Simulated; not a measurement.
# LiHPd: one candidate structure, part 2 of 3

Aim: relax LiHPd from this start, YSeF type (Pnma, No. 62), and see where it ends.

DFT PBE, scalar-relativistic, plane waves, PAW. Earlier steps stand in the parts before.

## (4) Full relaxation

Input file input.yaml:

```yaml
crystal:
  lattice:
    - [8.5033886526, 0.0, 0.0]
    - [0.0, 3.0811400352, 0.0]
    - [0.0, 0.0, 4.8976387229]
  atoms:
    - { symbol: Li, position: [0.7394377618, 0.25, 0.394293485] }
    - { symbol: Li, position: [0.2605622382, 0.75, 0.605706515] }
    - { symbol: Li, position: [0.2394377618, 0.25, 0.105706515] }
    - { symbol: Li, position: [0.7605622382, 0.75, 0.894293485] }
    - { symbol: H, position: [0.9192368706, 0.25, 0.1061877645] }
    - { symbol: H, position: [0.0807631294, 0.75, 0.8938122355] }
    - { symbol: H, position: [0.4192368706, 0.25, 0.3938122355] }
    - { symbol: H, position: [0.5807631294, 0.75, 0.6061877645] }
    - { symbol: Pd, position: [0.9890979645, 0.75, 0.2607048266] }
    - { symbol: Pd, position: [0.0109020355, 0.25, 0.7392951734] }
    - { symbol: Pd, position: [0.4890979645, 0.75, 0.2392951734] }
    - { symbol: Pd, position: [0.5109020355, 0.25, 0.7607048266] }
basis:
  ecutwfc: 420
kpoints:
  mp_grid: { grid: [6, 12, 8] }
hamiltonian:
  xc: pbe
scf:
  occupations: { method: gaussian, width: 0.1 }
output:
  forces: true
  stress: true
  eigenvalues: true
relax:
  adjacent_minimum: "off"
  f_tol: 0.01
  max_steps: 80
  cell: { stress_tol: 0.05 }
```

Started as:

```console
dft run input.yaml --threads 1 --pin off --max-ram 2560MiB --backend cpu --events-out ev --progress --plain --runs-dir out
```

Output:

```text
Warning: RAYON_NUM_THREADS=1 ignored (pool sized by the plan → 1); use --threads N
Engine: dft, aarch64-unknown-linux-gnu
Pseudopotentials: kind: paw
Pseudopotential: Li, paw, valence charge 3, recommended cutoff 420 eV (normal), Li.paw
Pseudopotential: H, paw, valence charge 1, recommended cutoff 420 eV (normal), H.paw
Pseudopotential: Pd, paw, valence charge 18, recommended cutoff 420 eV (normal), Pd.paw
Functional definition: PBE
  parameter kappa = 0.804
  parameter beta = 0.06672455060314922
  exchange = pbe_x(kappa = kappa, mu = beta*pi^2/3)
  correlation = pbe_c(beta = beta)
Crystal: 12 atoms, lattice volume = 128.319 Å³
Basis set: ecut = 420 eV, 2495 PW (Γ), exchange–correlation on 120×48×72 points (8 copies of the dense FFT grid, shifted against one another)
Bands: 56, of which v1, the nominal top of the filled ones, is band 44 counted from 1 (43 counted from 0)
Symmetry: 8 space group operations
Space group: Pnma (ITA 62), of the structure as read, at distance tolerance 5.0e-5 Å
k-points: 140 of 576
Non-local potential: Li, projectors of the file, l = 0: 3, l = 1: 2, l = 2: 1
Non-local potential: H, projectors of the file, l = 0: 2, l = 1: 1
Non-local potential: Pd, projectors of the file, l = 0: 2, l = 1: 2, l = 2: 2, l = 3: 1
PAW form: soft (Blöchl's): semilocal exchange-correlation on the pseudo side does not see the compensation charge
PAW one-centre angular grid: Li, 110 points (default); XC on 64 Gauss nodes
PAW one-centre angular grid: H, 110 points (default); XC on 64 Gauss nodes
PAW one-centre angular grid: Pd, 590 points (default); XC on 64 Gauss nodes
Initial density: superposition of atomic densities (neutral atoms: chi_scale 0, normalization atom), corrected by the library's trained network
Initial wavefunctions: pseudopotential atomic-orbital guess
Functional: x = pbe(κ = 0.804, μ = 0.2195149727645171), c = pbe(β = 0.06672455060314922)
SCF iter   1: F=—  HF=-28777.697655 eV  |F-HF|=—  |Δ(HF+E_count)|=         —  Δρ=3.40e-3  dr2=1.16e-2  ethr=1.77e-3  ⟨swp⟩=6.0  Hψ=30344  notcnv=0  defer=206
preconditioner: auto → Kerker (q_TF=auto, 2.562 Å⁻¹)  [metal: Δε(μ)=0.012 eV  Ē_g=8.213 eV  σ=0.100 eV  W_gap=0.07  n_scr=42 (ndim 8)  ℏωp=22.7 eV  f_vac=0.000  D(μ)=2.39/eV (n_scr^D=10)]
SCF iter   2: F=—  HF=-28777.697966 eV  |F-HF|=—  |Δ(HF+E_count)|=   3.11e-4  Δρ=1.73e-3  dr2=3.20e-3  ethr=1.31e-5  ⟨swp⟩=1.0  Hψ=9103  notcnv=0  defer=256
SCF iter   3: F=—  HF=-28777.698324 eV  |F-HF|=—  |Δ(HF+E_count)|=   3.58e-4  Δρ=4.39e-4  dr2=4.97e-4  ethr=3.63e-6  ⟨swp⟩=2.1  Hψ=8915  notcnv=0  defer=256
SCF iter   4: F=—  HF=-28777.698273 eV  |F-HF|=—  |Δ(HF+E_count)|=   5.14e-5  Δρ=1.30e-4  dr2=4.20e-5  ethr=5.64e-7  ⟨swp⟩=2.4  Hψ=9826  notcnv=0  defer=256
SCF iter   5: F=—  HF=-28777.698227 eV  |F-HF|=—  |Δ(HF+E_count)|=   4.58e-5  Δρ=3.95e-5  dr2=2.97e-6  ethr=4.77e-8  ⟨swp⟩=2.0  Hψ=10194  notcnv=0  defer=256
SCF iter   6: F=—  HF=-28777.698227 eV  |F-HF|=—  |Δ(HF+E_count)|=   2.61e-8  Δρ=9.87e-6  dr2=1.75e-7  ethr=3.37e-9  ⟨swp⟩=2.0  Hψ=10043  notcnv=0  defer=256
SCF iter   7: F=-28777.698227 eV  HF=-28777.698227 eV  |F-HF|=3.90e-9  |Δ(HF+E_count)|=   2.88e-9  Δρ=3.10e-6  dr2=1.58e-8  ethr=1.14e-10  ⟨swp⟩=9.3  Hψ=31200  notcnv=0
SCF 1 converged in 7 iterations: F = -28777.698227 eV  dr2 = 1.58e-8
relax step   1: F+E_penalty+E_count = -28777.69822678 eV  Δ(F+E_penalty+E_count) = +0.000e0 eV  max|allowed force component| = 6.354e-2 eV/Å  Δτ_max = 0.0000 Å  P = +0.162 GPa  Ω = 128.319 Å³  (7 SCF iters, dr2 threshold 1.00e-7 eV, accepted)
Crystal: 12 atoms, lattice volume = 128.520 Å³
Basis set: ecut = 420 eV, 2531 PW (Γ), exchange–correlation on 120×48×72 points (8 copies of the dense FFT grid, shifted against one another)
Initial density: handed on by an earlier stage of this run
Initial wavefunctions: those handed on with the density
iter 1 solved again at ethr=2.56e-6 eV; its pass at ethr=3.10e-3 eV (dr2=2.25e-3 eV) is discarded
SCF iter   1: F=—  HF=-28777.710143 eV  |F-HF|=—  |Δ(HF+E_count)|=         —  Δρ=1.67e-3  dr2=2.30e-3  ethr=2.56e-6  ⟨swp⟩=2.0  Hψ=38978  notcnv=0
preconditioner: auto → Kerker (q_TF=auto, 2.561 Å⁻¹)  [metal: Δε(μ)=0.013 eV  Ē_g=8.181 eV  σ=0.100 eV  W_gap=0.08  n_scr=44 (ndim 8)  ℏωp=22.7 eV  f_vac=0.000  D(μ)=2.28/eV (n_scr^D=10)]
SCF iter   2: F=—  HF=-28777.709820 eV  |F-HF|=—  |Δ(HF+E_count)|=   3.23e-4  Δρ=9.77e-4  dr2=8.60e-4  ethr=2.56e-6  ⟨swp⟩=1.0  Hψ=7840  notcnv=0
SCF iter   3: F=—  HF=-28777.709618 eV  |F-HF|=—  |Δ(HF+E_count)|=   2.02e-4  Δρ=1.27e-4  dr2=2.55e-5  ethr=9.77e-7  ⟨swp⟩=2.1  Hψ=11215  notcnv=0
SCF iter   4: F=—  HF=-28777.709616 eV  |F-HF|=—  |Δ(HF+E_count)|=   1.33e-6  Δρ=5.10e-5  dr2=4.32e-6  ethr=2.90e-8  ⟨swp⟩=2.0  Hψ=11304  notcnv=0
iter 5 did not close the SCF: its close was put off for the readings that it lacked (scf_convergence_deferred on its scf_iter line)
SCF iter   5: F=-28777.709615 eV  HF=-28777.709616 eV  |F-HF|=5.22e-7  |Δ(HF+E_count)|=   3.87e-7  Δρ=1.86e-5  dr2=1.02e-6  ethr=4.91e-9  ⟨swp⟩=2.2  Hψ=13429  notcnv=0
SCF iter   6: F=-28777.709616 eV  HF=-28777.709616 eV  |F-HF|=5.17e-8  |Δ(HF+E_count)|=   8.68e-8  Δρ=8.55e-6  dr2=9.18e-8  ethr=1.16e-9  ⟨swp⟩=2.4  Hψ=24793  notcnv=0
SCF 2 converged in 6 iterations: F = -28777.709616 eV  dr2 = 9.18e-8
relax step   2: F+E_penalty+E_count = -28777.70961578 eV  Δ(F+E_penalty+E_count) = -1.139e-2 eV  max|allowed force component| = 2.548e-2 eV/Å  Δτ_max = 0.0211 Å  P = +0.043 GPa  Ω = 128.520 Å³  energy of the carried Pulay correction = -1.166e-4 eV  (6 SCF iters, dr2 threshold 1.20e-6 eV, accepted)
Crystal: 12 atoms, lattice volume = 128.234 Å³
Basis set: ecut = 420 eV, 2491 PW (Γ), exchange–correlation on 120×48×72 points (8 copies of the dense FFT grid, shifted against one another)
iter 1 solved again at ethr=6.68e-6 eV; its pass at ethr=3.10e-3 eV (dr2=5.88e-3 eV) is discarded
SCF iter   1: F=—  HF=-28777.714240 eV  |F-HF|=—  |Δ(HF+E_count)|=         —  Δρ=2.37e-3  dr2=5.23e-3  ethr=6.68e-6  ⟨swp⟩=2.0  Hψ=37513  notcnv=0
preconditioner: auto → Kerker (q_TF=auto, 2.562 Å⁻¹)  [metal: Δε(μ)=0.019 eV  Ē_g=8.168 eV  σ=0.100 eV  W_gap=0.10  n_scr=44 (ndim 8)  ℏωp=22.7 eV  f_vac=0.000  D(μ)=2.57/eV (n_scr^D=10)]
SCF iter   2: F=—  HF=-28777.713592 eV  |F-HF|=—  |Δ(HF+E_count)|=   6.48e-4  Δρ=1.42e-3  dr2=2.08e-3  ethr=5.94e-6  ⟨swp⟩=1.0  Hψ=7840  notcnv=0
SCF iter   3: F=—  HF=-28777.713108 eV  |F-HF|=—  |Δ(HF+E_count)|=   4.84e-4  Δρ=1.62e-4  dr2=3.72e-5  ethr=2.36e-6  ⟨swp⟩=2.6  Hψ=10858  notcnv=0
SCF iter   4: F=—  HF=-28777.713065 eV  |F-HF|=—  |Δ(HF+E_count)|=   4.29e-5  Δρ=5.78e-5  dr2=4.36e-6  ethr=4.22e-8  ⟨swp⟩=2.5  Hψ=11964  notcnv=0
SCF iter   5: F=—  HF=-28777.713065 eV  |F-HF|=—  |Δ(HF+E_count)|=   3.66e-7  Δρ=1.78e-5  dr2=4.55e-7  ethr=4.96e-9  ⟨swp⟩=2.0  Hψ=11169  notcnv=0
SCF iter   6: F=-28777.713066 eV  HF=-28777.713066 eV  |F-HF|=4.01e-9  |Δ(HF+E_count)|=   7.56e-8  Δρ=6.47e-6  dr2=4.29e-8  ethr=2.92e-10  ⟨swp⟩=5.3  Hψ=26334  notcnv=0
SCF 3 converged in 6 iterations: F = -28777.713066 eV  dr2 = 4.29e-8
relax step   3: F+E_penalty+E_count = -28777.71306554 eV  Δ(F+E_penalty+E_count) = -3.450e-3 eV  max|allowed force component| = 2.092e-2 eV/Å  Δτ_max = 0.0399 Å  P = -0.027 GPa  Ω = 128.234 Å³  energy of the carried Pulay correction = +4.902e-5 eV  (6 SCF iters, dr2 threshold 2.57e-7 eV, accepted)
Crystal: 12 atoms, lattice volume = 128.251 Å³
Basis set: ecut = 420 eV, 2503 PW (Γ), exchange–correlation on 120×48×72 points (8 copies of the dense FFT grid, shifted against one another)
iter 1 solved again at ethr=1.66e-6 eV; its pass at ethr=3.10e-3 eV (dr2=1.46e-3 eV) is discarded
SCF iter   1: F=—  HF=-28777.714036 eV  |F-HF|=—  |Δ(HF+E_count)|=         —  Δρ=1.21e-3  dr2=1.44e-3  ethr=1.66e-6  ⟨swp⟩=2.2  Hψ=31178  notcnv=0
preconditioner: auto → Kerker (q_TF=auto, 2.562 Å⁻¹)  [metal: Δε(μ)=0.015 eV  Ē_g=8.176 eV  σ=0.100 eV  W_gap=0.09  n_scr=44 (ndim 8)  ℏωp=22.7 eV  f_vac=0.000  D(μ)=2.36/eV (n_scr^D=10)]
SCF iter   2: F=—  HF=-28777.713831 eV  |F-HF|=—  |Δ(HF+E_count)|=   2.05e-4  Δρ=6.88e-4  dr2=4.91e-4  ethr=1.64e-6  ⟨swp⟩=1.0  Hψ=7840  notcnv=0
SCF iter   3: F=—  HF=-28777.713716 eV  |F-HF|=—  |Δ(HF+E_count)|=   1.15e-4  Δρ=7.71e-5  dr2=8.36e-6  ethr=5.58e-7  ⟨swp⟩=2.0  Hψ=11175  notcnv=0
SCF iter   4: F=—  HF=-28777.713672 eV  |F-HF|=—  |Δ(HF+E_count)|=   4.37e-5  Δρ=3.21e-5  dr2=1.31e-6  ethr=9.50e-9  ⟨swp⟩=2.5  Hψ=12823  notcnv=0
SCF iter   5: F=—  HF=-28777.713672 eV  |F-HF|=—  |Δ(HF+E_count)|=   4.98e-8  Δρ=1.04e-5  dr2=1.29e-7  ethr=1.49e-9  ⟨swp⟩=2.3  Hψ=12302  notcnv=0
SCF iter   6: F=-28777.713672 eV  HF=-28777.713672 eV  |F-HF|=1.69e-9  |Δ(HF+E_count)|=   3.09e-8  Δρ=2.79e-6  dr2=9.52e-9  ethr=3.63e-11  ⟨swp⟩=4.5  Hψ=24772  notcnv=0
SCF 4 converged in 6 iterations: F = -28777.713672 eV  dr2 = 9.52e-9
relax step   4: F+E_penalty+E_count = -28777.71367202 eV  Δ(F+E_penalty+E_count) = -6.065e-4 eV  max|allowed force component| = 4.326e-2 eV/Å  Δτ_max = 0.0108 Å  P = -0.009 GPa  Ω = 128.251 Å³  energy of the carried Pulay correction = +3.950e-5 eV  (6 SCF iters, dr2 threshold 3.19e-8 eV, accepted)
Crystal: 12 atoms, lattice volume = 128.268 Å³
Basis set: ecut = 420 eV, 2511 PW (Γ), exchange–correlation on 120×48×72 points (8 copies of the dense FFT grid, shifted against one another)
iter 1 solved again at ethr=5.35e-7 eV; its pass at ethr=3.10e-3 eV (dr2=4.71e-4 eV) is discarded
SCF iter   1: F=—  HF=-28777.714250 eV  |F-HF|=—  |Δ(HF+E_count)|=         —  Δρ=6.18e-4  dr2=5.01e-4  ethr=5.35e-7  ⟨swp⟩=2.0  Hψ=26507  notcnv=0
preconditioner: auto → Kerker (q_TF=auto, 2.562 Å⁻¹)  [metal: Δε(μ)=0.017 eV  Ē_g=8.177 eV  σ=0.100 eV  W_gap=0.10  n_scr=44 (ndim 8)  ℏωp=22.7 eV  f_vac=0.000  D(μ)=2.36/eV (n_scr^D=10)]
SCF iter   2: F=—  HF=-28777.714164 eV  |F-HF|=—  |Δ(HF+E_count)|=   8.62e-5  Δρ=3.51e-4  dr2=1.86e-4  ethr=5.35e-7  ⟨swp⟩=1.0  Hψ=7840  notcnv=0
SCF iter   3: F=—  HF=-28777.714115 eV  |F-HF|=—  |Δ(HF+E_count)|=   4.82e-5  Δρ=4.56e-5  dr2=1.76e-6  ethr=2.11e-7  ⟨swp⟩=2.1  Hψ=11204  notcnv=0
SCF iter   4: F=—  HF=-28777.714066 eV  |F-HF|=—  |Δ(HF+E_count)|=   4.90e-5  Δρ=1.46e-5  dr2=5.64e-7  ethr=2.00e-9  ⟨swp⟩=2.0  Hψ=13794  notcnv=0
iter 5 did not close the SCF: its close was put off for the readings that it lacked (scf_convergence_deferred on its scf_iter line)
SCF iter   5: F=-28777.714066 eV  HF=-28777.714066 eV  |F-HF|=5.99e-8  |Δ(HF+E_count)|=   1.09e-7  Δρ=5.83e-6  dr2=9.29e-8  ethr=6.41e-10  ⟨swp⟩=2.3  Hψ=11178  notcnv=0
SCF iter   6: F=-28777.714066 eV  HF=-28777.714066 eV  |F-HF|=2.38e-9  |Δ(HF+E_count)|=   1.92e-8  Δρ=2.04e-6  dr2=5.22e-9  ethr=1.06e-10  ⟨swp⟩=2.1  Hψ=24748  notcnv=0
SCF 5 converged in 6 iterations: F = -28777.714066 eV  dr2 = 5.22e-9
relax step   5: F+E_penalty+E_count = -28777.71406636 eV  Δ(F+E_penalty+E_count) = -3.943e-4 eV  max|allowed force component| = 2.284e-3 eV/Å  Δτ_max = 0.0036 Å  P = +0.020 GPa  Ω = 128.268 Å³  energy of the carried Pulay correction = +2.955e-5 eV  (6 SCF iters, dr2 threshold 1.17e-7 eV, accepted)
Initial wavefunctions: pseudopotential atomic-orbital guess (no wavefunctions were taken with the density)
iter 1 solved again at ethr=2.52e-8 eV; its pass at ethr=3.10e-3 eV (dr2=2.22e-5 eV) is discarded
SCF iter   1: F=—  HF=-28777.713880 eV  |F-HF|=—  |Δ(HF+E_count)|=         —  Δρ=1.49e-4  dr2=1.10e-6  ethr=2.52e-8  ⟨swp⟩=3.0  Hψ=49097  notcnv=0
preconditioner: auto → Kerker (q_TF=auto, 2.562 Å⁻¹)  [metal: Δε(μ)=0.017 eV  Ē_g=8.177 eV  σ=0.100 eV  W_gap=0.10  n_scr=44 (ndim 8)  ℏωp=22.7 eV  f_vac=0.000  D(μ)=2.37/eV (n_scr^D=10)]
SCF iter   2: F=—  HF=-28777.713988 eV  |F-HF|=—  |Δ(HF+E_count)|=   1.08e-4  Δρ=7.59e-5  dr2=2.68e-7  ethr=1.25e-9  ⟨swp⟩=2.0  Hψ=11567  notcnv=0
SCF iter   3: F=—  HF=-28777.714042 eV  |F-HF|=—  |Δ(HF+E_count)|=   5.37e-5  Δρ=3.09e-6  dr2=2.04e-9  ethr=3.05e-10  ⟨swp⟩=2.0  Hψ=11317  notcnv=0
SCF iter   4: F=—  HF=-28777.714042 eV  |F-HF|=—  |Δ(HF+E_count)|=   4.82e-8  Δρ=6.05e-7  dr2=3.05e-10  ethr=2.32e-12  ⟨swp⟩=2.0  Hψ=13325  notcnv=0
iter 5 did not close the SCF: its close was put off for the readings that it lacked (scf_convergence_deferred on its scf_iter line)
SCF iter   5: F=-28777.714042 eV  HF=-28777.714042 eV  |F-HF|=3.64e-12  |Δ(HF+E_count)|=  3.42e-10  Δρ=1.55e-7  dr2=5.00e-11  ethr=1.00e-12  ⟨swp⟩=1.0  Hψ=7840  notcnv=0
SCF iter   6: F=-28777.714042 eV  HF=-28777.714042 eV  |F-HF|=3.64e-12  |Δ(HF+E_count)|=  2.55e-11  Δρ=5.43e-8  dr2=6.81e-12  ethr=1.00e-12  ⟨swp⟩=3.0  Hψ=22426  notcnv=0
SCF 6 converged in 6 iterations: F = -28777.714042 eV  dr2 = 6.81e-12
relax step   6: F+E_penalty+E_count = -28777.71404172 eV  Δ(F+E_penalty+E_count) = +2.464e-5 eV  max|allowed force component| = 2.294e-3 eV/Å  Δτ_max = 0.0000 Å  P = +0.019 GPa  Ω = 128.268 Å³  stress off target by 4.70e-2 GPa  SCF on the basis re-selected at this cell (its energy is not comparable with the rows above)  (6 SCF iters)
basis re-selected at this cell: Δ(F+E_penalty+E_count) = +2.464e-5 eV, ΔP = -0.001 GPa vs the last step (what re-selecting the basis moved, of the pressure what is left beyond the Pulay correction that the steps carried, after the strain that the cell walked since its last selection, with what the two solves' SCF thresholds leave and, on support functions, any second-order correction that the steps lacked; it is no measure of the basis error at this ecutwfc). This SCF's stress stands 4.70e-2 GPa from its target on what of the cell is left free (relax.cell.stress_tol is 5.00e-2 GPa) and its largest allowed force component is 2.29e-3 eV/Å (relax.f_tol is 1.00e-2 eV/Å): within both
SCF converged after 6 iterations
Free energy (F): -28777.714042 eV
Harris-Foulkes:  -28777.714042 eV  (|F-HF|=3.64e-12)
Internal energy: -28777.702202 eV  (E = F + TS)
E sigma→0 (E₀):  -28777.708122 eV
Entropy (-TS):   -0.011840 eV (-0.987 meV/atom)
Fermi energy:    10.594748 eV
--- Per-component energies (eV) ---
  E_band       = -1479.586902
  E_kinetic    = 2200.539042
  E_local      = -11508.205224  (includes V_loc(G=0)·N_el)
  E_nonlocal   = 740.681469
  E_hartree    = 4705.839775
  E_xc         = -755.511681
  E_vxc        = -950.954739  (∫ρ·V_xc dr)
  E_paw        = -15088.336883  (= ΣΔE_a)
  E_vpaw       = -1373.323614  (= ΣTr[D̂ρ^β])
  E_aug_tail   = -0.003590  (compensation charges beyond the density's cutoff)
  E_ewald      = -9072.705110
  E_smearing   = -0.011840  (= −TS)
  E_closure    = -0.000000  (closes the sum)
  Σ components = -28777.714042   (vs F -28777.714042, Δ=0.00e0)
--- Forces (eV/Å), atoms counted from 1 ---
  atom   1  Li     0.00216715     0.00000000     0.00229413
  atom   2  Li    -0.00216715     0.00000000    -0.00229413
  atom   3  Li     0.00216715     0.00000000    -0.00229413
  atom   4  Li    -0.00216715    -0.00000000     0.00229413
  atom   5  H     -0.00223419     0.00000000     0.00088650
  atom   6  H      0.00223419     0.00000000    -0.00088650
  atom   7  H     -0.00223419     0.00000000    -0.00088650
  atom   8  H      0.00223419    -0.00000000     0.00088650
  atom   9  Pd     0.00213945     0.00000000    -0.00085405
  atom  10  Pd    -0.00213945    -0.00000000     0.00085405
  atom  11  Pd     0.00213945     0.00000000     0.00085405
  atom  12  Pd    -0.00213945    -0.00000000    -0.00085405
  max |Σ_I F_I| component: 3.04e-18 eV/Å
--- Stress (GPa, compression-positive) ---
       -0.005288      -0.000000      -0.000000
       -0.000000       0.014147       0.000000
       -0.000000       0.000000       0.047035
  P = ⅓ Tr σ = 0.0186 GPa (0.186 kbar)
--- Band table (eV; the first three rows and the last of 140) ---
  k-point 0: bands = ["-73.8908", "-73.8908", "-73.8719", "-73.8719", "-39.6943", "-39.6941", "-39.6382", "-39.6382", "-39.6334", "-39.6315", "-39.6073", "-39.6064", "-39.5852", "-39.5852", "-39.5126", "-39.5126", "-35.3994", "-35.3973", "-35.3769", "-35.3761", "1.9430", "2.1884", "3.8067", "3.8742", "6.3541", "6.4187", "6.5858", "7.2606", "7.2745", "7.5694", "7.6492", "7.6529", "7.6970", "7.7219", "8.0792", "8.1996", "8.4220", "8.6048", "8.6546", "8.6977", "8.7020", "9.1678", "9.5783", "9.5784", "9.6645", "10.0990", "12.6691", "12.8148", "13.9744", "16.0235", "16.1210", "16.7361", "17.5061", "18.4188", "18.6673", "18.6974"]
  k-point 1: bands = ["-73.8902", "-73.8902", "-73.8725", "-73.8725", "-39.6884", "-39.6882", "-39.6365", "-39.6365", "-39.6325", "-39.6306", "-39.6080", "-39.6071", "-39.5869", "-39.5869", "-39.5189", "-39.5189", "-35.3985", "-35.3965", "-35.3777", "-35.3769", "2.0112", "2.2504", "3.8155", "3.8835", "6.3873", "6.4246", "6.6446", "7.3284", "7.3419", "7.4739", "7.5301", "7.6126", "7.6312", "7.7377", "8.0991", "8.2162", "8.3670", "8.4750", "8.5833", "8.6362", "8.8520", "8.9025", "9.4681", "9.4709", "9.6770", "10.1098", "11.9280", "13.8132", "14.3076", "15.8436", "16.2988", "16.7738", "17.8277", "18.0876", "18.8453", "19.0704"]
  k-point 2: bands = ["-73.8885", "-73.8885", "-73.8741", "-73.8741", "-39.6722", "-39.6720", "-39.6319", "-39.6318", "-39.6297", "-39.6280", "-39.6097", "-39.6087", "-39.5916", "-39.5916", "-39.5364", "-39.5364", "-35.3960", "-35.3943", "-35.3800", "-35.3793", "2.1961", "2.4087", "3.8309", "3.8983", "6.4642", "6.4886", "6.7794", "7.2730", "7.2902", "7.3798", "7.5248", "7.5366", "7.6376", "7.6511", "8.1005", "8.1566", "8.2474", "8.2634", "8.5226", "8.5574", "8.5839", "8.8923", "9.1730", "9.1820", "9.1963", "10.7757", "11.3584", "14.2687", "15.0976", "16.0452", "16.6841", "16.9914", "17.9319", "18.5250", "19.2633", "19.4695"]
  k-point 139: bands = ["-73.8760", "-73.8760", "-73.8760", "-73.8760", "-39.7280", "-39.7280", "-39.7280", "-39.7280", "-39.6132", "-39.6132", "-39.6132", "-39.6132", "-39.5636", "-39.5636", "-39.5636", "-39.5636", "-35.3801", "-35.3801", "-35.3801", "-35.3801", "3.7734", "3.7734", "3.7734", "3.7734", "6.3531", "6.3531", "6.3531", "6.3531", "7.7951", "7.7951", "7.7951", "7.7951", "8.3481", "8.3481", "8.3481", "8.3481", "8.8590", "8.8590", "8.8590", "8.8590", "9.5687", "9.5687", "9.5687", "9.5687", "12.0221", "12.0221", "12.0221", "12.0221", "15.0938", "15.0938", "15.0938", "15.0938", "16.7721", "16.7721", "16.7721", "16.7721"]
--- Relaxed structure (5 steps of the walk, 5 accepted, 1 SCFs on fresh bases) ---
  F+E_penalty+E_count = -28777.71404172 eV   max|allowed force component| = 2.294e-3 eV/Å   (the final SCF, on the basis selected at the relaxed cell)
  cell:  # Å, volume = 128.2679 Å³
    - [8.573856740465672, 6.818493102260352e-33, 6.493802954533668e-33]
    - [2.4706305845124196e-33, 3.015116292513493, -1.4249615886265722e-18]
    - [3.74019136468401e-33, -2.26505351115909e-18, 4.961783456059523]
  atoms:
    - { symbol: Li, position: [0.7395185374706496, 0.24999999999999994, 0.39689962644360793] }
    - { symbol: Li, position: [0.26048146252935056, 0.7499999999999997, 0.6031003735563921] }
    - { symbol: Li, position: [0.2395185374706495, 0.24999999999999994, 0.10310037355639204] }
    - { symbol: Li, position: [0.7604814625293504, 0.7499999999999997, 0.8968996264436081] }
    - { symbol: H, position: [0.9145889596435239, 0.24999999999999994, 0.10105809893877243] }
    - { symbol: H, position: [0.085411040356476, 0.7499999999999997, 0.8989419010612277] }
    - { symbol: H, position: [0.41458895964352394, 0.24999999999999994, 0.3989419010612275] }
    - { symbol: H, position: [0.585411040356476, 0.7499999999999997, 0.6010580989387724] }
    - { symbol: Pd, position: [0.9878527616591066, 0.7499999999999997, 0.26169058905372744] }
    - { symbol: Pd, position: [0.012147238340893275, 0.24999999999999994, 0.7383094109462726] }
    - { symbol: Pd, position: [0.4878527616591067, 0.7499999999999997, 0.23830941094627256] }
    - { symbol: Pd, position: [0.5121472383408933, 0.24999999999999994, 0.7616905890537274] }
```

Run time: 6 min. Hardware: 1 thread of Arm Neoverse V1, shared host; peak memory 0.87 GiB.

The steps of the relaxation:

| step | E - E(step 1) (eV/cell) | largest force component (eV/Å) | pressure (GPa) | volume (Å³) |
| --- | --- | --- | --- | --- |
| 1 | 0.0000 | 0.0635 | 0.16 | 128.32 |
| 2 | -0.0114 | 0.0255 | 0.04 | 128.52 |
| 3 | -0.0148 | 0.0209 | -0.03 | 128.23 |
| 4 | -0.0154 | 0.0433 | -0.01 | 128.25 |
| 5 | -0.0158 | 0.0023 | 0.02 | 128.27 |
| 6 | -0.0158 | 0.0023 | 0.02 | 128.27 |

Step 1 is the start. Step 6 repeats the geometry before it on a plane-wave basis chosen anew for that cell, so its energy need not be comparable with the rows above.

|  | before | after | change |
| --- | --- | --- | --- |
| a (Å) | 8.503 | 8.574 | +0.8 % |
| b (Å) | 3.081 | 3.015 | -2.1 % |
| c (Å) | 4.898 | 4.962 | +1.3 % |
| volume (Å³/atom) | 10.69 | 10.69 | 0.0 % |
| shortest distance (Å) | 1.816 | 1.817 | +0.1 % |
| space group (0.01 Å) | Pnma | Pnma | same |

Forces and stress were held to the start's 8 operations: a distortion of lower symmetry was not tested.

(Continued in part 3 of 3.)
